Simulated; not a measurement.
# Y6Zr26O61 defect cell: relaxing the atoms and nudged elastic band, part 2 of 3

The task, for Y6Zr26O61 defect cell: 2 runs in a chain (relaxing the atoms and nudged elastic band).

DFT PBE, scalar-relativistic, plane waves, PAW. Earlier steps stand in the parts before.

**3. Nudged elastic band**

Input file input.yaml:

```yaml
crystal:
  lattice:
    - [10.28, 0.0, 0.0]
    - [0.0, 10.28, 0.0]
    - [0.0, 0.0, 10.28]
  atoms:
    - { symbol: "Y", position: [0.500831, 0.006679, 0.007071] }
    - { symbol: Zr, position: [0.727577, 0.265212, 0.981297] }
    - { symbol: Zr, position: [0.735624, 0.990408, 0.256983] }
    - { symbol: Zr, position: [0.011166, 0.998798, 0.979803] }
    - { symbol: Zr, position: [0.240912, 0.25584, 0.002532] }
    - { symbol: Zr, position: [0.511827, 0.525812, 0.025973] }
    - { symbol: Zr, position: [0.762791, 0.783005, 0.99327] }
    - { symbol: "Y", position: [0.240633, 0.002523, 0.249207] }
    - { symbol: Zr, position: [0.500891, 0.260183, 0.23927] }
    - { symbol: Zr, position: [0.76751, 0.492937, 0.246549] }
    - { symbol: Zr, position: [0.488098, 0.007088, 0.494617] }
    - { symbol: "Y", position: [0.745452, 0.247601, 0.497904] }
    - { symbol: Zr, position: [0.747802, 0.012186, 0.750956] }
    - { symbol: Zr, position: [0.98828, 0.512885, 0.999547] }
    - { symbol: "Y", position: [0.248921, 0.7481, 0.993514] }
    - { symbol: Zr, position: [0.015265, 0.268907, 0.263426] }
    - { symbol: Zr, position: [0.260476, 0.501327, 0.248616] }
    - { symbol: Zr, position: [0.486917, 0.766241, 0.245025] }
    - { symbol: Zr, position: [0.9947, 0.012821, 0.483857] }
    - { symbol: Zr, position: [0.245375, 0.238632, 0.508387] }
    - { symbol: Zr, position: [0.496669, 0.485557, 0.500078] }
    - { symbol: Zr, position: [0.773878, 0.761161, 0.509405] }
    - { symbol: Zr, position: [0.268466, 0.012613, 0.761434] }
    - { symbol: Zr, position: [0.476893, 0.269763, 0.760027] }
    - { symbol: "Y", position: [0.732155, 0.508105, 0.743263] }
    - { symbol: Zr, position: [0.011529, 0.743382, 0.257554] }
    - { symbol: Zr, position: [0.992788, 0.494113, 0.515079] }
    - { symbol: Zr, position: [0.270408, 0.741493, 0.490397] }
    - { symbol: Zr, position: [0.98381, 0.265251, 0.768652] }
    - { symbol: Zr, position: [0.254837, 0.514787, 0.742151] }
    - { symbol: "Y", position: [0.50335, 0.756296, 0.756802] }
    - { symbol: Zr, position: [0.996109, 0.739814, 0.755014] }
    - { symbol: O, position: [0.657977, 0.128449, 0.112819] }
    - { symbol: O, position: [0.883527, 0.37318, 0.122937] }
    - { symbol: O, position: [0.871495, 0.120103, 0.351487] }
    - { symbol: O, position: [0.09053, 0.129551, 0.111639] }
    - { symbol: O, position: [0.384518, 0.38724, 0.09834] }
    - { symbol: O, position: [0.610031, 0.610068, 0.191229] }
    - { symbol: O, position: [0.859412, 0.936291, 0.101815] }
    - { symbol: O, position: [0.36467, 0.125398, 0.396863] }
    - { symbol: O, position: [0.877842, 0.619076, 0.385846] }
    - { symbol: O, position: [0.640181, 0.084384, 0.597475] }
    - { symbol: O, position: [0.873114, 0.379278, 0.621674] }
    - { symbol: O, position: [0.872799, 0.133436, 0.905698] }
    - { symbol: O, position: [0.112069, 0.606937, 0.121166] }
    - { symbol: O, position: [0.373089, 0.879645, 0.125407] }
    - { symbol: O, position: [0.13179, 0.386414, 0.405471] }
    - { symbol: O, position: [0.399623, 0.624941, 0.38207] }
    - { symbol: O, position: [0.623907, 0.864763, 0.39196] }
    - { symbol: O, position: [0.147674, 0.083971, 0.603232] }
    - { symbol: O, position: [0.361421, 0.380719, 0.606979] }
    - { symbol: O, position: [0.633412, 0.616039, 0.562312] }
    - { symbol: O, position: [0.928328, 0.867484, 0.604115] }
    - { symbol: O, position: [0.371491, 0.132112, 0.889533] }
    - { symbol: O, position: [0.588715, 0.391386, 0.888257] }
    - { symbol: O, position: [0.879579, 0.639834, 0.88843] }
    - { symbol: O, position: [0.121327, 0.874881, 0.402701] }
    - { symbol: O, position: [0.127445, 0.646576, 0.611363] }
    - { symbol: O, position: [0.360233, 0.883286, 0.615828] }
    - { symbol: O, position: [0.086183, 0.361887, 0.922015] }
    - { symbol: O, position: [0.380889, 0.60638, 0.880473] }
    - { symbol: O, position: [0.641361, 0.903062, 0.888244] }
    - { symbol: O, position: [0.127005, 0.878723, 0.844935] }
    - { symbol: O, position: [0.887274, 0.377214, 0.372682] }
    - { symbol: O, position: [0.147174, 0.634923, 0.357454] }
    - { symbol: O, position: [0.116363, 0.373838, 0.657673] }
    - { symbol: O, position: [0.380361, 0.371655, 0.355117] }
    - { symbol: O, position: [0.631969, 0.39963, 0.37469] }
    - { symbol: O, position: [0.872663, 0.869954, 0.356525] }
    - { symbol: O, position: [0.117647, 0.141373, 0.371824] }
    - { symbol: O, position: [0.606228, 0.361646, 0.632295] }
    - { symbol: O, position: [0.877582, 0.628131, 0.636498] }
    - { symbol: O, position: [0.850923, 0.382646, 0.8687] }
    - { symbol: O, position: [0.119895, 0.612021, 0.860618] }
    - { symbol: O, position: [0.153383, 0.361129, 0.160721] }
    - { symbol: O, position: [0.374618, 0.873594, 0.372205] }
    - { symbol: O, position: [0.604529, 0.123587, 0.352516] }
    - { symbol: O, position: [0.378061, 0.62479, 0.627235] }
    - { symbol: O, position: [0.673367, 0.848036, 0.654961] }
    - { symbol: O, position: [0.891317, 0.125674, 0.638415] }
    - { symbol: O, position: [0.324818, 0.361257, 0.848227] }
    - { symbol: O, position: [0.63164, 0.64665, 0.906732] }
    - { symbol: O, position: [0.882333, 0.879833, 0.85689] }
    - { symbol: O, position: [0.12625, 0.130001, 0.856806] }
    - { symbol: O, position: [0.63476, 0.377503, 0.127361] }
    - { symbol: O, position: [0.862886, 0.647431, 0.136223] }
    - { symbol: O, position: [0.103975, 0.865919, 0.12272] }
    - { symbol: O, position: [0.389628, 0.132858, 0.639668] }
    - { symbol: O, position: [0.378044, 0.880899, 0.869235] }
    - { symbol: O, position: [0.62787, 0.152915, 0.843318] }
    - { symbol: O, position: [0.369427, 0.633597, 0.136489] }
    - { symbol: O, position: [0.627687, 0.860681, 0.137729] }
    - { symbol: O, position: [0.371472, 0.145325, 0.141473] }
scf:
  occupations: { method: gaussian, width: 0.02 }
output:
  forces: true
  stress: false
  eigenvalues: true
hamiltonian:
  xc: pbe
kpoints:
  mp_grid: { grid: [1, 1, 1] }
neb:
  images: 3
  f_tol: 0.05
  final_atoms:
    - { symbol: "Y", position: [0.4910247811, -0.002327851, -0.0040737954] }
    - { symbol: Zr, position: [0.7629113022, 0.2567058612, 0.9834820075] }
    - { symbol: Zr, position: [0.757589332, 0.9693652408, 0.2606194625] }
    - { symbol: Zr, position: [-0.0030324121, 0.9985483047, 0.9940261717] }
    - { symbol: Zr, position: [0.2497302228, 0.2568969169, 0.0180892831] }
    - { symbol: Zr, position: [0.4919146486, 0.5133094645, -0.0009245252] }
    - { symbol: Zr, position: [0.7450472547, 0.7623997326, 0.9887940657] }
    - { symbol: "Y", position: [0.2512046717, 0.0027128368, 0.2601660219] }
    - { symbol: Zr, position: [0.4915125566, 0.2562335899, 0.2623500764] }
    - { symbol: Zr, position: [0.7611719056, 0.480278586, 0.2375741305] }
    - { symbol: Zr, position: [0.4815857404, 0.014613875, 0.5138952186] }
    - { symbol: "Y", position: [0.7468222373, 0.2567279825, 0.4938317857] }
    - { symbol: Zr, position: [0.7452954169, 0.0046955611, 0.7446520531] }
    - { symbol: Zr, position: [0.9938499254, 0.5102181479, 0.9853364115] }
    - { symbol: "Y", position: [0.2436161309, 0.7526876686, 0.9974027965] }
    - { symbol: Zr, position: [-0.0147719782, 0.2354682326, 0.2348879939] }
    - { symbol: Zr, position: [0.2524540238, 0.5047359734, 0.2527217113] }
    - { symbol: Zr, position: [0.4905932762, 0.7571369664, 0.2366516143] }
    - { symbol: Zr, position: [0.9974553149, 0.0189944473, 0.4908279035] }
    - { symbol: Zr, position: [0.2407567589, 0.2647384581, 0.5056169087] }
    - { symbol: Zr, position: [0.487213831, 0.4948715257, 0.5142212778] }
    - { symbol: Zr, position: [0.7651464218, 0.7604539772, 0.5094351236] }
    - { symbol: Zr, position: [0.2566273295, 0.0218811446, 0.7672149401] }
    - { symbol: Zr, position: [0.5032693725, 0.2537681935, 0.7615032287] }
    - { symbol: "Y", position: [0.7415438258, 0.5038999089, 0.7472289439] }
    - { symbol: Zr, position: [-0.0078203817, 0.7372197225, 0.2307594048] }
    - { symbol: Zr, position: [0.9882354836, 0.508910293, 0.5058864901] }
    - { symbol: Zr, position: [0.2645018178, 0.7478710375, 0.4884587577] }
    - { symbol: Zr, position: [0.9958291391, 0.241755827, 0.7429167644] }
    - { symbol: Zr, position: [0.2565910045, 0.493550847, 0.7647354905] }
    - { symbol: "Y", position: [0.4934589561, 0.7569223478, 0.7422105623] }
    - { symbol: Zr, position: [0.990898617, 0.7465317611, 0.7530794255] }
    - { symbol: O, position: [0.8522014964, 0.120006652, 0.1184384471] }
    - { symbol: O, position: [0.8894844736, 0.3785982662, 0.1073693278] }
    - { symbol: O, position: [0.8667009193, 0.1100436955, 0.3659525661] }
    - { symbol: O, position: [0.1154422428, 0.1169240759, 0.1139249449] }
    - { symbol: O, position: [0.3902003843, 0.3852735646, 0.1251808511] }
    - { symbol: O, position: [0.6133255286, 0.5965987997, 0.1522174716] }
    - { symbol: O, position: [0.8715570294, 0.8745303467, 0.1203314689] }
    - { symbol: O, position: [0.3645448122, 0.1355567043, 0.4014613242] }
    - { symbol: O, position: [0.8643582124, 0.6133697704, 0.3762977845] }
    - { symbol: O, position: [0.6217651253, 0.1235461359, 0.627821886] }
    - { symbol: O, position: [0.8752527281, 0.387677962, 0.6095109243] }
    - { symbol: O, position: [0.8748441647, 0.1165996897, 0.8698984301] }
    - { symbol: O, position: [0.1109877979, 0.6008698961, 0.1143922775] }
    - { symbol: O, position: [0.3712941822, 0.8756974508, 0.1295822018] }
    - { symbol: O, position: [0.1511273787, 0.4328800288, 0.4240659973] }
    - { symbol: O, position: [0.4023765649, 0.6264073956, 0.3784097867] }
    - { symbol: O, position: [0.6588557397, 0.8087039051, 0.3476402692] }
    - { symbol: O, position: [0.128595371, 0.1123362499, 0.6236976197] }
    - { symbol: O, position: [0.3653111764, 0.37915732, 0.627121419] }
    - { symbol: O, position: [0.6207086799, 0.6281854134, 0.5864163279] }
    - { symbol: O, position: [0.8924471248, 0.8890090403, 0.6234681657] }
    - { symbol: O, position: [0.3653103214, 0.1367700375, 0.8888014064] }
    - { symbol: O, position: [0.6268424183, 0.3859998013, 0.9035956419] }
    - { symbol: O, position: [0.8759694649, 0.6304319361, 0.8786484913] }
    - { symbol: O, position: [0.1492703878, 0.9096657694, 0.4341371898] }
    - { symbol: O, position: [0.1048737178, 0.6734937014, 0.5942324245] }
    - { symbol: O, position: [0.3488198798, 0.8913845139, 0.6194780933] }
    - { symbol: O, position: [0.1423023298, 0.394211951, 0.9199485999] }
    - { symbol: O, position: [0.3745656801, 0.6187185539, 0.8787591637] }
    - { symbol: O, position: [0.6296041773, 0.8877114394, 0.8596320724] }
    - { symbol: O, position: [0.1096496451, 0.8938537805, 0.8461710301] }
    - { symbol: O, position: [0.8937339633, 0.368105561, 0.3572176565] }
    - { symbol: O, position: [0.1510711778, 0.6703455117, 0.3374605295] }
    - { symbol: O, position: [0.1192233286, 0.3769389339, 0.6597314188] }
    - { symbol: O, position: [0.3755852706, 0.3737150995, 0.3760142132] }
    - { symbol: O, position: [0.6265228416, 0.4134818341, 0.3800513839] }
    - { symbol: O, position: [0.8977546619, 0.8678769347, 0.3723197229] }
    - { symbol: O, position: [0.1077044252, 0.1652586446, 0.3791243981] }
    - { symbol: O, position: [0.6078899173, 0.3725813621, 0.6387319104] }
    - { symbol: O, position: [0.8689077347, 0.6376911474, 0.6315084517] }
    - { symbol: O, position: [0.8837205154, 0.3673967381, 0.8618762217] }
    - { symbol: O, position: [0.1192094676, 0.6270627388, 0.8493190928] }
    - { symbol: O, position: [0.1482096975, 0.3490559644, 0.1782027893] }
    - { symbol: O, position: [0.4049611446, 0.8769459261, 0.377918097] }
    - { symbol: O, position: [0.6093778582, 0.0993435961, 0.3469370584] }
    - { symbol: O, position: [0.3568013722, 0.622493445, 0.6267529037] }
    - { symbol: O, position: [0.6329435863, 0.8843121451, 0.6021400607] }
    - { symbol: O, position: [0.877933465, 0.1359322104, 0.6233748362] }
    - { symbol: O, position: [0.3802493659, 0.3761810149, 0.8740368616] }
    - { symbol: O, position: [0.6214293709, 0.6395588797, 0.8870516919] }
    - { symbol: O, position: [0.8679429293, 0.8708787078, 0.8739780146] }
    - { symbol: O, position: [0.1215702259, 0.1448752265, 0.8743943913] }
    - { symbol: O, position: [0.6546866817, 0.3078149198, 0.1529723017] }
    - { symbol: O, position: [0.8614491214, 0.6270725299, 0.1220365123] }
    - { symbol: O, position: [0.1085974773, 0.8674342943, 0.1275556968] }
    - { symbol: O, position: [0.3794279279, 0.1372561453, 0.6448250515] }
    - { symbol: O, position: [0.3652217677, 0.8840283057, 0.8686192741] }
    - { symbol: O, position: [0.628421281, 0.1386985608, 0.8810962438] }
    - { symbol: O, position: [0.3671800348, 0.6295266126, 0.1296179331] }
    - { symbol: O, position: [0.6261490942, 0.8801908463, 0.1182493155] }
    - { symbol: O, position: [0.3900526129, 0.1382307347, 0.1418586575] }
```

Command:

```sh
> dft run input.yaml --threads 8 --pin off --max-ram 16384MiB --backend cpu --events-out ev --progress --plain --runs-dir out
```

Log:

```text
Warning: neb: disabling space-group detection — the band's intermediate images generally break the endpoint symmetry, so no spatial operation reduces the k-mesh or symmetrises the density, except that a semilocal band can use its path's symmetry ahead of convergence; time reversal is kept, so that k and −k are solved as one point where they differ and the mesh holds both, and exact exchange and, on two spinor components, a DFT+U term hold to it where the run has them: on two components no moment then forms, and a state that bears one, which a typed moment (crystal.atoms[].spin; refused beside efield: under a hybrid functional) reaches, can lie lower, under hf by electronvolts; crystal.symmetry.detect: false (a key that needs symmetry detection or time reversal refuses this as the deck is read) with time_reversal: false beside it drops time reversal too
Warning: RAYON_NUM_THREADS=8 ignored (pool sized by the plan → 8); use --threads N
Engine: dft, aarch64-unknown-linux-gnu
Pseudopotentials: kind: paw
Pseudopotential: Y, paw, valence charge 11, recommended cutoff 420 eV (normal), Y.paw
Pseudopotential: Zr, paw, valence charge 12, recommended cutoff 420 eV (normal), Zr.paw
Pseudopotential: O, paw, valence charge 6, recommended cutoff 420 eV (normal), O.paw
Functional definition: PBE
  parameter kappa = 0.804
  parameter beta = 0.06672455060314922
  exchange = pbe_x(kappa = kappa, mu = beta*pi^2/3)
  correlation = pbe_c(beta = beta)
parallel-image band execution: 3 concurrent image workers
```

[end of part 2 of 3]

Time and hardware: of two timed runs behind this (inputs of 93 atoms; 1 unconverged or failed), the shorter lasted 5.6 min of wall time and the longer 2.2 h, on 8 threads of Arm Neoverse N1. The hosts were shared, and the program was a development build.
